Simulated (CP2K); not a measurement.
# Two attempts at Li3F3 ((LiF)3 ring)

Wanted: a single-point energy of Li3F3 ((LiF)3 ring), GFN2-xTB.

Program for the calculation: CP2K 2026.2.

2 further runs of the same task are left out: 1 that didn't finish, 1 set aside as unsound or not needed.

## (1) The system as given

The species is Li3F3 (6 atoms), meant as a singlet with charge 0. The shape comes from GFN2-xTB, which is rough for such elements, and wasn't checked as a minimum.

Bond lengths: Li1–F2 1.664 Å, F2–Li3 1.665 Å, Li3–F4 1.665 Å, F4–Li5 1.665 Å, Li1–F6 1.665 Å, Li5–F6 1.666 Å. Angles: Li1–F2–Li3 114.1°, F2–Li1–F6 125.9°, F2–Li3–F4 125.9°, Li3–F4–Li5 114.1°, F4–Li5–F6 125.8°, Li1–F6–Li5 114.2°.

## (2) The input as first written

molecule.xyz reads:

```xyz
6

Li     1.334160     0.891950     0.167590
F     -0.024050     1.401680     0.983600
Li    -1.356510     0.429070     0.759550
F     -1.416010    -0.946370    -0.177660
Li     0.022440    -1.321560    -0.927320
F     -1.366010    -0.946370    -0.177660
```

run.inp reads:

```
&GLOBAL
   PROJECT_NAME run
   RUN_TYPE ENERGY
   PRINT_LEVEL MEDIUM
&END GLOBAL

&FORCE_EVAL
   METHOD QS
   &DFT
      &QS
         METHOD XTB
         EPS_DEFAULT 1.0E-10
         &XTB
            GFN_TYPE TBLITE
            &TBLITE
               METHOD GFN2
            &END TBLITE
            CHECK_ATOMIC_CHARGES F
         &END XTB
      &END QS
      &POISSON
         PERIODIC NONE
         POISSON_SOLVER ANALYTIC
      &END POISSON
      &SCF
         SCF_GUESS ATOMIC
         EPS_SCF 1.0E-06
         MAX_SCF 79
         ADDED_MOS 2
         &DIAGONALIZATION
            ALGORITHM STANDARD
         &END DIAGONALIZATION
         &MIXING
            METHOD DIRECT_P_MIXING
            ALPHA 0.4
         &END MIXING
         &SMEAR ON
            METHOD FERMI_DIRAC
            ELECTRONIC_TEMPERATURE [K] 300
         &END SMEAR
      &END SCF
      &PRINT
         &MOMENTS
            PERIODIC F
            REFERENCE COM
            MAX_MOMENT 1
         &END MOMENTS
         &MO ON
            ENERGIES T
            OCCUPATION_NUMBERS T
            NDIGITS 6
            &EACH
               QS_SCF 0
            &END EACH
            ADD_LAST NUMERIC
         &END MO
         &HIRSHFELD OFF
         &END HIRSHFELD
      &END PRINT
   &END DFT
   &SUBSYS
      &CELL
         ABC 14.8 14.7 13.9
         PERIODIC NONE
      &END CELL
      &TOPOLOGY
         COORD_FILE_NAME molecule.xyz
         COORD_FILE_FORMAT XYZ
         &CENTER_COORDINATES
         &END CENTER_COORDINATES
      &END TOPOLOGY
   &END SUBSYS
&END FORCE_EVAL
```

Run with:

```bash
$ OMP_NUM_THREADS=1 cp2k.psmp -i run.inp -o run.out
```

The log of the run:

```text
CP2K| version string:                                       CP2K version 2026.2
[...]
 GLOBAL| Method name                                                        CP2K
[...]
 GLOBAL| Run type                                                         ENERGY
[...]
                             - Atoms:                                          6
[...]
                             - Spherical basis functions:                     24
[...]
 *** WARNING in particle_methods.F:720 :: The distance between the atoms 4 ***
 *** and 6 is only 0.050 angstrom and thus smaller than the threshold of   ***
 *** 0.500 angstrom                                                        ***
[...]
 Number of electrons:                                                         24
[...]
  *** SCF run converged in    30 steps ***
[...]
  Fermi energy:                                                -1.89970221520598
[...]
 TB_DIPOLE| Moment [Debye]         11.13995039      25.88600304      14.46913356
 TB_DIPOLE| Derivative [a.u.]       0.00000000       0.00000000       0.00000000
[...]
 ENERGY| Total FORCE_EVAL ( QS ) energy [hartree]            471.013092844346318
[...]
```

Wall time 0.84 s (1 thread of Intel Xeon 6975P-C (Granite Rapids), shared host); peak memory 0.19 GiB.

## (3) What went wrong

The program ended normally, but the settings are unsound, so its numbers aren't properties of the molecule.

The fault: two atoms lie on top of or far too near each other. As the program read them, the closest atoms are 0.05 Å apart, against 1.66 Å in the sound input.

## (4) The mended input

Edit molecule.xyz of step 2 so:

```diff
@@ -7,2 +7,2 @@
 Li     0.022440    -1.321560    -0.927320
-F     -1.366010    -0.946370    -0.177660
+F      1.439980    -0.454780    -0.805770
```

job.inp reads:

```
&GLOBAL
  PROJECT_NAME job
  RUN_TYPE ENERGY
  PRINT_LEVEL MEDIUM
&END GLOBAL

&FORCE_EVAL
  METHOD QUICKSTEP
  &DFT
    &QS
      METHOD XTB
      EPS_DEFAULT 1.0E-10
      &XTB
        GFN_TYPE TBLITE
        &TBLITE
          METHOD GFN2
        &END TBLITE
        CHECK_ATOMIC_CHARGES F
      &END XTB
    &END QS
    &POISSON
      PERIODIC NONE
      POISSON_SOLVER ANALYTIC
    &END POISSON
    # self-consistent field
    &SCF
      SCF_GUESS ATOMIC
      EPS_SCF 1.0E-06
      MAX_SCF 150
      ADDED_MOS 2
      MAX_DIIS 12
      &DIAGONALIZATION
        ALGORITHM STANDARD
      &END DIAGONALIZATION
      &MIXING
        METHOD DIRECT_P_MIXING
        ALPHA 0.4
      &END MIXING
      &SMEAR ON
        METHOD FERMI_DIRAC
        ELECTRONIC_TEMPERATURE [K] 300
      &END SMEAR
    &END SCF
    &PRINT
      &MOMENTS
        PERIODIC F
        REFERENCE COM
        MAX_MOMENT 1
      &END MOMENTS
      &MO ON
        ENERGIES T
        OCCUPATION_NUMBERS T
        NDIGITS 6
        &EACH
          QS_SCF 0
        &END EACH
        ADD_LAST NUMERIC
      &END MO
      &HIRSHFELD OFF
      &END HIRSHFELD
    &END PRINT
  &END DFT
  &SUBSYS
    &CELL
      ABC 14.9 14.7 13.9
      PERIODIC NONE
    &END CELL
    &TOPOLOGY
      COORD_FILE_NAME molecule.xyz
      COORD_FILE_FORMAT XYZ
      &CENTER_COORDINATES
      &END CENTER_COORDINATES
    &END TOPOLOGY
  &END SUBSYS
&END FORCE_EVAL
```

Run with:

```bash
$ OMP_NUM_THREADS=1 cp2k.psmp -i job.inp > job.out 2>&1
```

The log of the run:

```text
CP2K| version string:                                       CP2K version 2026.2
[...]
 GLOBAL| Method name                                                        CP2K
[...]
 GLOBAL| Run type                                                         ENERGY
[...]
                             - Atoms:                                          6
[...]
                             - Spherical basis functions:                     24
[...]
 Number of electrons:                                                         24
[...]
  *** SCF run converged in     8 steps ***
[...]
  Fermi energy:                                                -0.19090858523842
[...]
 TB_DIPOLE| Moment [Debye]         -0.00027337      -0.00278436      -0.00044883
 TB_DIPOLE| Derivative [a.u.]       0.00000000       0.00000000       0.00000000
[...]
 ENERGY| Total FORCE_EVAL ( QS ) energy [hartree]            -15.378776811218753
[...]
```

It took 0.86 s on 1 thread of Intel Xeon 6975P-C (Granite Rapids), shared host; peak memory 0.19 GiB.

## (5) Summary of results

Level: GFN2-xTB.

```
                                 quantity         value
                             total energy  -15.37878 Eh
dipole moment (from atomic charges alone)        0.00 D
                              HOMO energy     -11.28 eV
                              LUMO energy      -4.30 eV
                            HOMO–LUMO gap       6.98 eV
```

The first attempt's energy was +13235.397 eV off this one.
